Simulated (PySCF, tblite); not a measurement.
**C7H7FO3: geometry, infrared bands and NMR shifts**

Aim: predict the infrared bands and NMR shifts of C7H7FO3 (`C=C[C@@]1(OC=O)C=C[C@H](F)O1`).

Programs: tblite 0.8.0 and PySCF 2.14.0, with density-fitted response routines of our own. Each step states its level of theory. These are calculated values for one molecule in the gas phase, unless marked as measured. Atoms are numbered from 0 throughout.

## 1. The molecule as given

18 atoms, charge 0, multiplicity 1; geometry from: force field or distance geometry start.

Bonds of the start (Å): C0–C1 1.34, C1–C2 1.47, C2–O3 1.41, O3–C4 1.36, C4–O5 1.25, C2–C6 1.49, C6–C7 1.33, C7–C8 1.48, C8–F9 1.39, C8–O10 1.40, O10–C2 1.39, C0–H11 1.08, C0–H12 1.08, C1–H13 1.11, C4–H14 1.09, C6–H15 1.06, C7–H16 1.11, C8–H17 1.10.

## 2. Optimising the geometry with GFN2-xTB

The job: settings as JSON, then the geometry in Å.

```
{"job": {"kind": "relax", "xc": "GFN2-xTB", "basis": "xTB"}, "charge": 0, "multiplicity": 1}
C      2.430700     0.036400    -0.051600
C      1.340300    -0.399500     0.585600
C     -0.019600    -0.086000     0.112200
O      0.003600     1.192500    -0.474100
C      0.344700     2.366200     0.133400
O      0.672200     2.354300     1.334800
C     -0.342400    -1.055200    -0.974200
C     -1.586100    -1.463700    -0.764500
C     -2.113700    -0.777100     0.440400
F     -2.875200     0.312000     0.032200
O     -0.990100    -0.248300     1.095900
H      2.369700     0.643200    -0.946200
H      3.405000    -0.207000     0.333200
H      1.481700    -1.017900     1.499300
H      0.351900     3.338800    -0.365500
H      0.353100    -1.333300    -1.725600
H     -2.158700    -2.189400    -1.370300
H     -2.675800    -1.459700     1.093400
```

Started as:

```sh
$ OMP_NUM_THREADS=1 python probes_run.py task.json out
```

This one command runs all jobs of the session in turn.

Standard output:

```text
step      E/eV     max force
  0    -963.52610    5.114
  1    -963.79416    5.976
  2    -963.99372    1.477
  3    -964.05818    0.928
  4    -964.14753    0.604
  5    -964.17772    0.653
  6    -964.20059    0.392
  7    -964.21310    0.279
  8    -964.22066    0.228
  9    -964.22727    0.239
 10    -964.23126    0.176
 11    -964.23526    0.210
 12    -964.23979    0.172
 13    -964.24482    0.179
 14    -964.24893    0.152
 15    -964.25378    0.175
 16    -964.25817    0.154
 17    -964.26163    0.123
 18    -964.26413    0.107
 19    -964.26634    0.133
 20    -964.26840    0.108
 21    -964.27031    0.100
 22    -964.27223    0.107
 23    -964.27441    0.126
 24    -964.27677    0.131
 25    -964.27880    0.103
 26    -964.28014    0.082
 27    -964.28095    0.071
 28    -964.28151    0.059
 29    -964.28192    0.046
 30    -964.28225    0.041
 31    -964.28251    0.043
 32    -964.28276    0.040
 33    -964.28300    0.045
 34    -964.28326    0.046
 35    -964.28355    0.051
 36    -964.28387    0.047
 37    -964.28416    0.046
 38    -964.28443    0.045
 39    -964.28468    0.041
 40    -964.28492    0.042
 41    -964.28513    0.040
 42    -964.28531    0.035
 43    -964.28547    0.033
 44    -964.28565    0.033
 45    -964.28584    0.033
 46    -964.28601    0.033
 47    -964.28616    0.026
 48    -964.28631    0.027
 49    -964.28645    0.023
 50    -964.28655    0.025
 51    -964.28662    0.020
 52    -964.28669    0.020
 53    -964.28675    0.020
 54    -964.28683    0.024
 55    -964.28691    0.023
 56    -964.28700    0.022
 57    -964.28711    0.024
 58    -964.28721    0.024
 59    -964.28728    0.022
 60    -964.28735    0.021
 61    -964.28745    0.025
 62    -964.28760    0.031
 63    -964.28781    0.039
 64    -964.28804    0.041
 65    -964.28828    0.042
 66    -964.28854    0.041
 67    -964.28881    0.037
 68    -964.28902    0.031
 69    -964.28914    0.029
 70    -964.28924    0.027
 71    -964.28937    0.029
 72    -964.28955    0.034
 73    -964.28974    0.030
 74    -964.28984    0.018
 75    -964.28989    0.021
 76    -964.28995    0.025
 77    -964.29002    0.026
 78    -964.29023    0.024
 79    -964.29030    0.020
 80    -964.29036    0.015
 81    -964.29041    0.014
 82    -964.29047    0.015
 83    -964.29052    0.017
 84    -964.29057    0.018
 85    -964.29061    0.015
 86    -964.29065    0.016
 87    -964.29068    0.015
 88    -964.29071    0.016
 89    -964.29074    0.015
 90    -964.29079    0.015
 91    -964.29085    0.023
 92    -964.29092    0.025
 93    -964.29098    0.018
 94    -964.29103    0.017
 95    -964.29109    0.023
 96    -964.29114    0.024
 97    -964.29121    0.017
 98    -964.29125    0.013
 99    -964.29128    0.012
100    -964.29131    0.013
101    -964.29134    0.012
102    -964.29137    0.011
103    -964.29139    0.009
```

Step by step: (not every step is listed)

```csv
step,energy from step 0 (eV),largest force (eV/Å)
0,0.0000,5.1142
1,-0.2681,5.9762
2,-0.4676,1.4766
3,-0.5321,0.9277
4,-0.6214,0.6038
5,-0.6516,0.6529
6,-0.6745,0.3922
7,-0.6870,0.2792
8,-0.6946,0.2279
17,-0.7355,0.1228
26,-0.7540,0.0819
35,-0.7574,0.0508
44,-0.7595,0.0333
53,-0.7606,0.0195
62,-0.7615,0.0306
71,-0.7633,0.0289
80,-0.7643,0.0152
89,-0.7646,0.0153
98,-0.7651,0.0127
99,-0.7652,0.0123
100,-0.7652,0.0130
101,-0.7652,0.0122
102,-0.7653,0.0109
103,-0.7653,0.0086
```

Close pairs (by a distance rule), those that changed most:

```csv
bond,before (Å),after (Å),change (Å)
C4–O5,1.245,1.190,-0.056
O3–C4,1.365,1.328,-0.037
C2–O3,1.407,1.442,+0.035
C1–H13,1.112,1.078,-0.035
C7–H16,1.105,1.072,-0.033
C1–C2,1.474,1.505,+0.031
C2–C6,1.491,1.514,+0.023
C7–C8,1.484,1.507,+0.023
```

The next job starts from the end point, and lists it.

## 3. Harmonic vibrations with GFN2-xTB

The job: settings as JSON, then the geometry in Å.

```
{"job": {"kind": "ir", "xc": "GFN2-xTB", "basis": "xTB"}, "charge": 0, "multiplicity": 1}
C      2.507698    -0.148386    -0.016027
C      1.374318    -0.280971     0.646474
C      0.028536     0.003667     0.035755
O     -0.037946     1.326064    -0.535629
C      0.313496     2.355794     0.225577
O      0.771233     2.330718     1.323314
C     -0.357009    -0.951929    -1.074146
C     -1.556610    -1.443780    -0.824944
C     -2.067829    -0.825511     0.450469
F     -3.086853     0.062244     0.151325
O     -0.988577    -0.161747     1.001577
H      2.536643     0.194654    -1.037415
H      3.453328    -0.360542     0.449353
H      1.332817    -0.599003     1.675467
H      0.116758     3.274716    -0.354719
H      0.292422    -1.130608    -1.907286
H     -2.149188    -2.120119    -1.408850
H     -2.491997    -1.518944     1.188047
```

Standard output:

```text
mode    cm-1     km/mol
  1      48.4      0.33
  2      73.0      0.10
  3      82.0      4.89
  4     118.3      2.83
  5     168.6      4.72
  6     202.5      3.69
  7     250.7      1.80
  8     305.7      4.53
  9     348.5      6.56
 10     368.8     12.91
 11     498.1      5.84
 12     523.2     17.07
 13     548.4     23.85
 14     619.5      2.30
 15     635.8      2.59
 16     764.2      2.11
 17     803.0     13.86
 18     821.3      2.31
 19     834.5     13.39
 20     850.1      1.28
 21     895.5      4.55
 22     924.1     97.79
 23     935.2      9.69
 24     948.4    139.28
 25     977.7    119.31
 26    1005.3     29.00
 27    1015.6     18.47
 28    1048.7     97.74
 29    1087.2    174.74
 30    1096.5      5.71
 31    1126.2    201.99
 32    1164.9      8.77
 33    1235.6     19.47
 34    1249.6     11.95
 35    1254.3      8.94
 36    1287.1      8.43
 37    1346.2     35.39
 38    1396.9      1.39
 39    1677.8      0.64
 40    1701.8      1.13
 41    1811.6    472.00
 42    2816.1     85.34
 43    2912.9     28.73
 44    3103.4      6.79
 45    3113.0      7.32
 46    3145.8     17.90
 47    3161.2      0.48
 48    3179.5      5.03
```

Hardware: 1 thread of Arm Neoverse V1, shared host.

Which atoms move in the most intense modes:

```csv
cm⁻¹,km/mol,atoms
924,97.8,"C2 31 %, C8 20 %"
948,139.3,"C8 29 %, C2 13 %, H15 10 %"
978,119.3,"C8 38 %, H16 21 %"
1049,97.7,"C2 26 %, H17 11 %, H13 11 %"
1087,174.7,"C2 26 %, C8 23 %, O10 23 %"
1126,202.0,"O3 45 %, C4 35 %"
1812,472.0,"C4 59 %, O5 39 %"
2816,85.3,H14 93 %
```

## 4. Chemical shifts: PBE0/pcSseg-1

Settings changed since step 3:

```diff
@@ -1,2 +1,2 @@
-{"job": {"kind": "ir", "xc": "GFN2-xTB", "basis": "xTB"}, "charge": 0, "multiplicity": 1}
+{"job": {"kind": "nmr", "xc": "PBE0", "basis": "pcSseg-1"}, "charge": 0, "multiplicity": 1}
 C      2.507698    -0.148386    -0.016027
```

With the program's defaults for keys left out, this is: GIAO PBE0/pcSseg-1 NMR shielding, non-relativistic, gas phase.

Standard output:

```text
coarse grid: 16288 points
cycle   1  E = -595.3701169771  dE =  2.138e+00  |g| = 1.127e+00  |ddm| = 3.977e+00
cycle   2  E = -594.9526390270  dE =  4.175e-01  |g| = 1.892e+00  |ddm| = 1.841e+00
cycle   3  E = -595.5793730803  dE = -6.267e-01  |g| = 3.542e-01  |ddm| = 1.326e+00
cycle   4  E = -595.6014863530  dE = -2.211e-02  |g| = 9.446e-02  |ddm| = 2.665e-01
cycle   5  E = -595.6028189445  dE = -1.333e-03  |g| = 2.926e-02  |ddm| = 6.427e-02
cycle   6  E = -595.6029940798  dE = -1.751e-04  |g| = 7.618e-03  |ddm| = 2.444e-02
cycle   7  E = -595.6030042542  dE = -1.017e-05  |g| = 3.006e-03  |ddm| = 7.124e-03
cycle   8  E = -595.6030061402  dE = -1.886e-06  |g| = 5.672e-04  |ddm| = 2.542e-03
final grid: 161288 points
cycle   9  E = -595.7082165679  dE = -3.539e-05  |g| = 1.593e-02  |ddm| = 4.032e-02
cycle  10  E = -595.7081613171  dE =  5.525e-05  |g| = 2.399e-02  |ddm| = 2.434e-02
cycle  11  E = -595.7082612343  dE = -9.992e-05  |g| = 2.623e-03  |ddm| = 1.475e-02
cycle  12  E = -595.7082624931  dE = -1.259e-06  |g| = 5.973e-04  |ddm| = 1.904e-03
cycle  13  E = -595.7082625538  dE = -6.068e-08  |g| = 1.591e-04  |ddm| = 5.027e-04
cycle  14  E = -595.7082625591  dE = -5.254e-09  |g| = 3.558e-05  |ddm| = 1.468e-04
cycle  15  E = -595.7082625593  dE = -1.990e-10  |g| = 1.668e-05  |ddm| = 3.652e-05
converged SCF energy = -595.7082625593

GIAO shielding tensors (ppm)
atom      isotropic    diamagn.    paramagn.     s11        s22        s33       span
  0 C       63.180     255.606    -192.426    -52.324     69.232    172.632    224.956
  1 C       37.320     255.212    -217.892    -81.748     56.462    137.244    218.992
  2 C       71.346     244.598    -173.252     49.528     65.968     98.542     49.015
  3 O       55.387     403.444    -348.057   -102.980    128.621    140.519    243.499
  4 C       24.564     245.465    -220.901    -82.225     76.120     79.796    162.021
  5 O     -140.168     402.384    -542.552   -447.951   -249.722    277.169    725.120
  6 C       41.600     253.733    -212.133    -70.550     64.633    130.718    201.268
  7 C       48.428     258.216    -209.788    -60.459     63.404    142.338    202.796
  8 C       67.538     238.592    -171.054     41.679     72.002     88.931     47.252
  9 F      299.900     472.238    -172.338    214.570    333.338    351.792    137.223
 10 O      166.435     400.585    -234.149    117.095    161.970    220.241    103.146
 11 H       26.094      32.524      -6.430     21.764     25.447     31.071      9.307
 12 H       26.093      28.801      -2.708     23.343     25.336     29.600      6.257
 13 H       24.828      32.119      -7.290     22.562     23.485     28.437      5.875
 14 H       23.728      26.135      -2.407     19.205     23.422     28.558      9.352
 15 H       25.444      32.334      -6.890     24.170     24.614     27.549      3.379
 16 H       25.404      30.798      -5.395     23.948     24.981     27.282      3.334
 17 H       25.117      27.915      -2.798     21.139     24.682     29.530      8.390
```

Wall time 66 s (1 thread of Arm Neoverse V1, shared host); peak memory 1.1 GiB.

Shifts follow as δ = σ(reference) − σ, with reference shieldings (ppm) from runs at the same level and on the same kind of geometry: ¹H TMS 31.72, ¹³C TMS 186.9, ¹⁹F CFCl3 170.9, ¹⁷O H2O 336.1. The references are single molecules in the gas phase, so shifts against H2O, NH3 or PH3 are not on the usual liquid scales.

```csv
atoms,environment,σ (ppm),δ (ppm),δ scaled to CDCl3
C4,ester carbonyl carbon,24.6,162.4,156.5
C1,alkene CH,37.3,149.6,144.1
C6,alkene CH,41.6,145.3,139.9
C7,alkene CH,48.4,138.5,133.3
C0,terminal =CH2 carbon,63.2,123.7,118.9
C8,allylic sp3 CH bonded to F and O,67.5,119.4,114.6
C2,sp3 carbon bearing two oxygens,71.3,115.6,110.9
H14,hydrogen on an ester carbonyl carbon,23.73,7.99,7.64
H13,hydrogen on an alkene CH,24.83,6.89,6.60
H17,hydrogen on an allylic sp3 CH bonded to F and O,25.12,6.60,6.33
H16,hydrogen on an alkene CH,25.40,6.31,6.06
H15,hydrogen on an alkene CH,25.44,6.27,6.02
H12,hydrogen on a terminal =CH2 carbon,26.09,5.62,5.41
H11,hydrogen on a terminal =CH2 carbon,26.09,5.62,5.41
O5,ester carbonyl oxygen,-140.2,476.2,–
O3,ester alkoxy oxygen,55.4,280.7,–
O10,ether oxygen,166.4,169.6,–
F9,fluorine on an sp3 carbon,299.9,-129.0,–
```

The scaled column applies a straight-line fit of computed shieldings to shifts measured in CDCl3, and one for carbons that bear F (root-mean-square error 0.16 ppm for H, 1.9 ppm for C).

The run also stored atomic charges by several schemes (e):

```csv
atoms,Mulliken,IAO,Hirshfeld,ESP fit
C0,-0.10,-0.31,-0.09,-0.38
C1,-0.12,-0.15,-0.05,-0.20
C2,0.25,0.37,0.15,0.56
O3,-0.44,-0.35,-0.11,-0.36
C4,0.45,0.41,0.18,0.59
O5,-0.38,-0.42,-0.24,-0.47
C6,-0.01,-0.14,-0.05,-0.38
C7,-0.15,-0.18,-0.05,-0.17
C8,0.50,0.34,0.12,0.34
F9,-0.33,-0.33,-0.13,-0.23
O10,-0.48,-0.37,-0.13,-0.36
```

Mayer bond orders: C0–C1 1.94, C1–C2 1.02, C2–O3 0.81, O3–C4 1.10, C4–O5 1.99, C2–C6 1.04, C6–C7 1.84, C7–C8 1.00, C8–F9 0.91, C8–O10 1.00, O10–C2 0.92.

Ring of atoms C2, C6, C7, C8, O10: NICS(0) -4.8, NICS(1) -3.9, NICS(1)zz -4.4 ppm.

The fields below are evaluated on a grid from the run's orbitals.

Frontier orbitals at PBE0/pcSseg-1, with the share of their density that lies nearest to each atom:

```csv
orbital,energy (eV),lies on
HOMO,-7.71,O5 29 %; C0 25 %; C1 20 %
LUMO,-1.03,"C6, C7 about 23 % each; C0 10 %; C1 7 %"
```

ELF in a plane through or near 5 of the atoms.

Ten even steps from '0' (0.00) to '9' (1.00):
```
0000000000000000000000000000
0000000000000000000000000000
0000000000000000000000000000
0000000011100000000000000000
0000002577531000000000000000
0000004798763000000232100000
0000004774772003200576410000
0000001478740048741355310000
0000000022100168874341000000
0000000113345376683466100000
0000013577228634323575200000
0000267668325410002210000000
0002799957865200123210000000
0003999975775100344310000000
0000499843553000121000000000
0000001101110000000000000000
0000000000000000000000000000
0000000000000000000000000000
0000000000000000000000000000
0000000000000000000000000000
```
The map spans 11.2 Å across and 10.5 Å up, centred on the molecule. Atoms in the plane (x, y in Å): C1 (-1.2, -0.7), O5 (-1.8, 2.0), C8 (2.2, 0.3), O10 (0.9, 0.6), H12 (-3.0, -1.7).

On the surface of density 0.002 e/bohr³ the electrostatic potential runs from -1.66 V near O5 to 1.36 V near H15.

## 5. Results

```
                                 quantity                                                value
strongest single infrared mode (GFN2-xTB)                                1812 cm⁻¹, 472 km/mol
             zero-point energy (GFN2-xTB)                                        79.3 kcal/mol
   ¹³C shifts against TMS (PBE0/pcSseg-1)  162.4, 149.6, 145.3, 138.5, 123.7, 119.4, 115.6 ppm
    ¹H shifts against TMS (PBE0/pcSseg-1)         7.99, 6.89, 6.60, 6.31, 6.27, 5.62, 5.62 ppm
   ¹⁷O shifts against H2O (PBE0/pcSseg-1)                              476.2, 280.7, 169.6 ppm
 ¹⁹F shifts against CFCl3 (PBE0/pcSseg-1)                                           -129.0 ppm
    surface potential, least and greatest                                   -1.66 V and 1.36 V
```

The optimisation took 103 steps and gained 0.765 eV; among the bonded pairs, C4–O5 changed most, from 1.245 to 1.190 Å. No mode is imaginary among the 48: a minimum at this level. The strongest single mode, at 1812 cm⁻¹, moves mainly C4 and O5. Unscaled tight-binding wavenumbers are off by several per cent, some by more. Its intensities can rank the bands wrongly. At PBE0/pcSseg-1: The widest tensor belongs to O5: span 725 ppm, with a paramagnetic part of -543 ppm. By nearest atom (PBE0/pcSseg-1), the HOMO sits on O5 29 %; C0 25 % and the LUMO on C6, C7 about 23 % each; C0 10 %.
